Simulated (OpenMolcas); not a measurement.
# Pt⁶⁺ among point charges: CASSCF and CASPT2 levels and susceptibility

Aim: the splitting of the states of Pt⁶⁺ in the field of 6 point charges, its lowest levels with spin-orbit coupling and its magnetic susceptibility.

The numbers are computed with OpenMolcas 26.06 (state-averaged CASSCF and CASPT2, spin-orbit coupling by RASSI with atomic mean-field integrals), except any that are marked as measured or tabulated.

## 1. The atom as given

```
Species                           : Pt⁶⁺ (platinum, Z = 78, 72 electrons)
Basis                             : ANO-RCC-VDZP [7s6p4d2f], 59 functions
Scalar Hamiltonian                : DKH2, point nucleus
Inactive shells                   : 1s 2s 2p 3s 3p 3d 4s 4p 4d 4f 5s 5p
Active space                      : 4 electrons in 5 orbitals (5d)
Some configurations of this space : 5d⁴
Orbitals                          : optimised for each spin and parity, averaged over all roots
```

Outer shells as boxes (Hund's rule):

5d4
```
5d [↑ ][↑ ][↑ ][↑ ][  ]
```

The ion sits among 6 point charges of -1.7 e arranged as a tetragonal octahedron (D4h), 1.92 Å from the ion, with the axial distance 2.035 Å.

Each step is its own input file, run in one work folder so that later steps find the files of earlier ones. Labels, J, g values, rates, χT and fits are worked out afterwards by a script from the matrices that RASSI stores. The input lists half of the charges; inversion (Group=XYZ) makes the rest.

## 2. Basis and integrals

File a.inp:

```
&GATEWAY
Coord
1

Pt 0.0 0.0 0.0
Basis=ANO-RCC-VDZP
Group=XYZ
NoMove
AngMom=0.0 0.0 0.0
AMFI
XField
3 Angstrom 0
1.920000 0.000000 0.000000 -1.700000
0.000000 1.920000 0.000000 -1.700000
0.000000 0.000000 2.035200 -1.700000
&SEWARD
```

Command:

```bash
$ OMP_NUM_THREADS=1 MOLCAS_MEM=1689 MOLCAS_PROJECT=a pymolcas a.inp > a.log
```

The log of the run:

```text
Basis set label: PT.ANO-RCC...7S6P4D2F.

      Electronic valence basis set:
      ------------------
      Associated Effective Charge  78.000000 au
      Associated Actual Charge     78.000000 au
      Nuclear Model: Point charge

      Shell  nPrim  nBasis  Cartesian Spherical Contaminant
         s      24       7        X
         p      21       6        X
         d      15       4                 X
         f      11       2                 X
                  Relativistic Douglas-Kroll-Hess integrals:
                    - DKH order of Hamiltonian: 2
                    - DKH order of Properties : 0
                  Atomic mean-field integrals
```

## 3. Reference wave functions, quintets of even parity, 5 roots

File a.inp:

```
&RASSCF
FileOrb=start.orb
Symmetry=1
Spin=5
nActEl=4 0 0
Inactive=15 19
Ras2=5 0
CIRoot=5 5 1
SDav=5
CIMx=300
Iter=120 100
PrWF=0.3
OrbListing=Nothing
MaxOrb=0
>>> COPY $Project.JobIph JOB001
```

Command:

```bash
$ OMP_NUM_THREADS=1 MOLCAS_MEM=1689 MOLCAS_PROJECT=a pymolcas a.inp > a.log
```

start.orb holds the contracted functions of the basis, ordered by shell, or the orbitals of the step before.

The log of the run, shortened:

```text
[...]
      Number of active orbitals                  5
[...]
      Spin quantum number                      2.0
[...]
      Active orbitals                            5   0
[...]
      Number of CSFs                             5
      Number of root(s) required                 5
[...]
      Convergence after  7 iterations
[...]
      Natural orbitals and occupation numbers for root  1
      sym 1:   1.000000   1.000000   1.000000   1.000000   0.000000
      Natural orbitals and occupation numbers for root  2
      sym 1:   0.000000   1.000000   1.000000   1.000000   1.000000
      Natural orbitals and occupation numbers for root  3
      sym 1:   0.000000   1.000000   1.000000   1.000000   1.000000
::    RASSCF root number  1 Total energy: -18404.07935045
::    RASSCF root number  2 Total energy: -18404.06481945
::    RASSCF root number  3 Total energy: -18404.05023870
::    RASSCF root number  4 Total energy: -18404.04279535
::    RASSCF root number  5 Total energy: -18404.04279535
```

## 4. CASSCF: triplets of even parity, 45 roots

File a.inp:

```
&RASSCF
FileOrb=start.orb
Symmetry=1
Spin=3
nActEl=4 0 0
Inactive=15 19
Ras2=5 0
CIRoot=45 45 1
SDav=45
CIMx=300
Iter=120 100
PrWF=0.3
OrbListing=Nothing
MaxOrb=0
>>> COPY $Project.JobIph JOB002
```

The log of the run, shortened:

```text
[...]
      Number of active orbitals                  5
[...]
      Spin quantum number                      1.0
[...]
      Active orbitals                            5   0
[...]
      Number of CSFs                            45
      Number of root(s) required                45
[...]
      Convergence after  7 iterations
[...]
      Natural orbitals and occupation numbers for root  1
      sym 1:   0.977812   1.842197   0.080057   0.084467   1.015468
      Natural orbitals and occupation numbers for root  2
      sym 1:   0.084467   1.842197   0.977812   0.080057   1.015468
      Natural orbitals and occupation numbers for root  3
      sym 1:   1.692169   0.999309   0.277417   0.031796   0.999309
::    RASSCF root number  1 Total energy: -18403.99421124
::    RASSCF root number  2 Total energy: -18403.99421124
::    RASSCF root number  3 Total energy: -18403.98963131
[...]
::    RASSCF root number 27 Total energy: -18403.92176281
::    RASSCF root number 28 Total energy: -18403.92136273
::    RASSCF root number 29 Total energy: -18403.91525344
::    RASSCF root number 30 Total energy: -18403.91525344
```

## 5. Reference wave functions, singlets of even parity, 50 roots

File a.inp:

```
&RASSCF
FileOrb=start.orb
Symmetry=1
Spin=1
nActEl=4 0 0
Inactive=15 19
Ras2=5 0
CIRoot=50 50 1
SDav=50
CIMx=300
Iter=120 100
PrWF=0.3
OrbListing=Nothing
MaxOrb=0
>>> COPY $Project.JobIph JOB003
```

The log of the run, shortened:

```text
[...]
      Number of active orbitals                  5
[...]
      Spin quantum number                      0.0
[...]
      Active orbitals                            5   0
[...]
      Number of CSFs                            50
      Number of root(s) required                50
[...]
      Convergence after  6 iterations
[...]
      Natural orbitals and occupation numbers for root  1
      sym 1:   1.049387   1.803494   0.939043   0.095588   0.112487
      Natural orbitals and occupation numbers for root  2
      sym 1:   1.049387   0.939043   1.803494   0.095588   0.112487
      Natural orbitals and occupation numbers for root  3
      sym 1:   0.713584   1.446704   1.446704   0.163135   0.229873
::    RASSCF root number  1 Total energy: -18403.94600022
::    RASSCF root number  2 Total energy: -18403.94600022
::    RASSCF root number  3 Total energy: -18403.94521322
[...]
::    RASSCF root number 27 Total energy: -18403.86133165
::    RASSCF root number 28 Total energy: -18403.85232833
::    RASSCF root number 29 Total energy: -18403.85232833
::    RASSCF root number 30 Total energy: -18403.85221865
```

## 6. State interaction with spin-orbit coupling

File a.inp:

```
&RASSI
NrOfJobIphs=3 5 45 50
1 2 3 4 5
1 2 3 4 5 6 7 8 9 10 11 12 13 14 15 16 17 18 19 20 21 22 23 24 25 26 27
28 29 30 31 32 33 34 35 36 37 38 39 40 41 42 43 44 45
1 2 3 4 5 6 7 8 9 10 11 12 13 14 15 16 17 18 19 20 21 22 23 24 25 26 27
28 29 30 31 32 33 34 35 36 37 38 39 40 41 42 43 44 45 46 47 48 49 50
IphNames
JOB001
JOB002
JOB003
EJob
SpinOrbit
DIPRint=1.0
SOCoupling=1000.0
Subsets=2
Property=9
'ANGMOM' 1 'ANGMOM' 2 'ANGMOM' 3 'MLTPL  1' 1 'MLTPL  1' 2 'MLTPL  1' 3
'AMFI' 1 'AMFI' 2 'AMFI' 3
SOProperty=3
'ANGMOM' 1 'ANGMOM' 2 'ANGMOM' 3
```

The log of the run, shortened:

```text
SPIN-FREE ENERGIES:
  (Shifted by EMIN (a.u.) =     -18404.0793504520)
 SF State       Relative EMIN(au)   Rel lowest level(eV)    D:o, cm**(-1)      L_eff
     1             0.0000000000        0.0000000000              0.0000         2.0
     2             0.0145310057        0.3954088076           3189.1871         2.0
     3             0.0291117497        0.7921710651           6389.2905         2.0
     4             0.0365551039        0.9947150517           8022.9180         2.0
     5             0.0365551039        0.9947150517           8022.9180         2.0
     6             0.0851392082        2.3167558796          18685.8963         4.2
     7             0.0851392082        2.3167558796          18685.8963         4.2
     8             0.0897191436        2.4413822710          19691.0760         4.4
     9             0.1003726529        2.7312790265          22029.2510         4.9
    10             0.1065148307        2.8984161999          23377.3032         4.9
[...]
Eigenvalues of complex Hamiltonian:
   -----------------------------------
  (Shifted by EMIN (a.u.) =     -18404.0793504520)
 SO State       Relative EMIN(au)   Rel lowest level(eV)    D:o, cm**(-1)     J-value
     1            -0.0835102310        0.0000000000              0.0000         0.4
     2            -0.0537499332        0.8098189587           6531.6304         1.1
     3            -0.0471005969        0.9907566171           7990.9910         0.9
     4            -0.0471005969        0.9907566172           7990.9910         0.9
     5            -0.0273712257        1.5276201558          12321.0875         1.5
     6            -0.0259308886        1.5668137270          12637.2050         2.0
     7            -0.0224688719        1.6610199990          13397.0298         2.0
     8            -0.0224688719        1.6610199991          13397.0298         2.0
     9            -0.0149769266        1.8648862174          15041.3217         1.3
    10            -0.0080080416        2.0545192378          16570.8152         2.2
    11             0.0006963632        2.2913781589          18481.2112         2.0
[...]
```

These steps took 43 s in all on 1 thread of Intel Xeon Platinum 8259CL at 2.50GHz (Skylake/Cascade Lake), shared host.

States without spin-orbit coupling:

| state | degeneracy | E (cm-1) | free-ion L (%) |
| --- | --- | --- | --- |
| 5B1 | 1 | 0 | D (100) |
| 5A1 | 1 | 3189 | D (100) |
| 5B2 | 1 | 6389 | D (100) |
| 5E | 2 | 8023 | D (100) |
| 3E | 2 | 18686 | H (58) |
| 3A2 | 1 | 19691 | H (68) |
| 3B1 | 1 | 22029 | H (88) |
| 3A1 | 1 | 23377 | H (90) |
| 3A2 | 1 | 23690 | P (44) |
| 3E | 2 | 24283 | H (51) |
| 3E | 2 | 24513 | H (48) |
| 3B2 | 1 | 25256 | H (58) |
| 3B1 | 1 | 26203 | F (92) |
| 3A1 | 1 | 27421 | G (91) |
| 3A2 | 1 | 28355 | H (68) |
| 3E | 2 | 29086 | H (67) |
| 3B2 | 1 | 29173 | F (42) |
| 1E | 2 | 29267 | I (58) |
| 1A1 | 1 | 29440 | I (85) |
| 3B1 | 1 | 29703 | G (70) |
| 3A1 | 1 | 30435 | G (94) |
| 1B1 | 1 | 30476 | I (85) |
| 3E | 2 | 30566 | H (45) |
| 1B2 | 1 | 30609 | G (55) |

With spin-orbit coupling:

| E (cm-1) | Degeneracy | Label | 2S+1 | g |
| --- | --- | --- | --- | --- |
| 0.0 | 1 | A1 | 5 |  |
| 6532 | 1 | A2 | 5 |  |
| 7991 | 2 | E | 5 | 0.00 0.00 2.07 |
| 12321 | 1 | B1 | 5 |  |
| 12637 | 1 | A1 | 5 |  |
| 13397 | 2 | E | 5 | 0.00 0.00 1.09 |
| 15041 | 1 | B2 | 5 |  |
| 16571 | 1 | B1 | 5 |  |
| 18481 | 2 | E | 5 | 0.00 0.00 4.56 |
| 18808 | 1 | B2 | 5 |  |
| 19701 | 1 | A2 | 5 |  |
| 19997 | 2 | E | 5 | 0.00 0.00 2.85 |
| 20471 | 1 | A1 | 5 |  |
| 21278 | 1 | A1 | 5 |  |
| 21347 | 1 | B2 | 3 |  |
| 21365 | 1 | A2 | 5 |  |
| 21581 | 1 | B1 | 5 |  |
| 21672 | 2 | E | 5 | 0.00 0.00 1.09 |
| 22379 | 2 | E | 5 | 0.00 0.00 7.29 |
| 26602 | 1 | A1 | 5 |  |
| 29220 | 2 | E | 3 | 0.00 0.00 5.17 |
| 29705 | 1 | B2 | 3 |  |
| 29907 | 1 | A1 | 3 |  |
| 30042 | 1 | B1 | 3 |  |

The table of states holds 24 of 76 computed; the rest, higher up, is left out. Principal g values are given for doublets only; a zero marks a field direction without first-order Zeeman splitting.

Powder χT (cm³ K/mol): 0.00 at 2 K, 0.00 at 5 K, 0.00 at 10 K, 0.00 at 20 K, 0.01 at 50 K, 0.01 at 100 K, 0.02 at 150 K, 0.02 at 200 K, 0.03 at 250 K, 0.04 at 300 K.

Orbitals of the lowest block (energies include the constant potential of the surroundings):

| shell | space | energy (hartree) | mean occupation | ⟨r²⟩ (bohr²) |
| --- | --- | --- | --- | --- |
| 1s | inactive | -2890.6745 | 2.000 | 0.000375 |
| 2s | inactive | -514.0849 | 2.000 | 0.00612 |
| 2p | inactive | -447.8509 | 6.000 | 0.00512 |
| 3s | inactive | -123.5692 | 2.000 | 0.0398 |
| 3p | inactive | -103.8214 | 6.000 | 0.0407 |
| 3d | inactive | -81.3147 | 10.000 | 0.0340 |
| 4s | inactive | -28.2041 | 2.000 | 0.195 |
| 4p | inactive | -21.5755 | 6.000 | 0.220 |
| 4d | inactive | -13.1429 | 10.000 | 0.253 |
| 4f | inactive | -3.7828 | 14.000 | 0.314 |
| 5s | inactive | -4.7404 | 2.000 | 1.03 |
| 5p | inactive | -2.8151 | 6.000 | 1.28 |
| 5d | RAS2 |  | 4.000 | 2.03 |

(Part 1 of 2 ends here.)
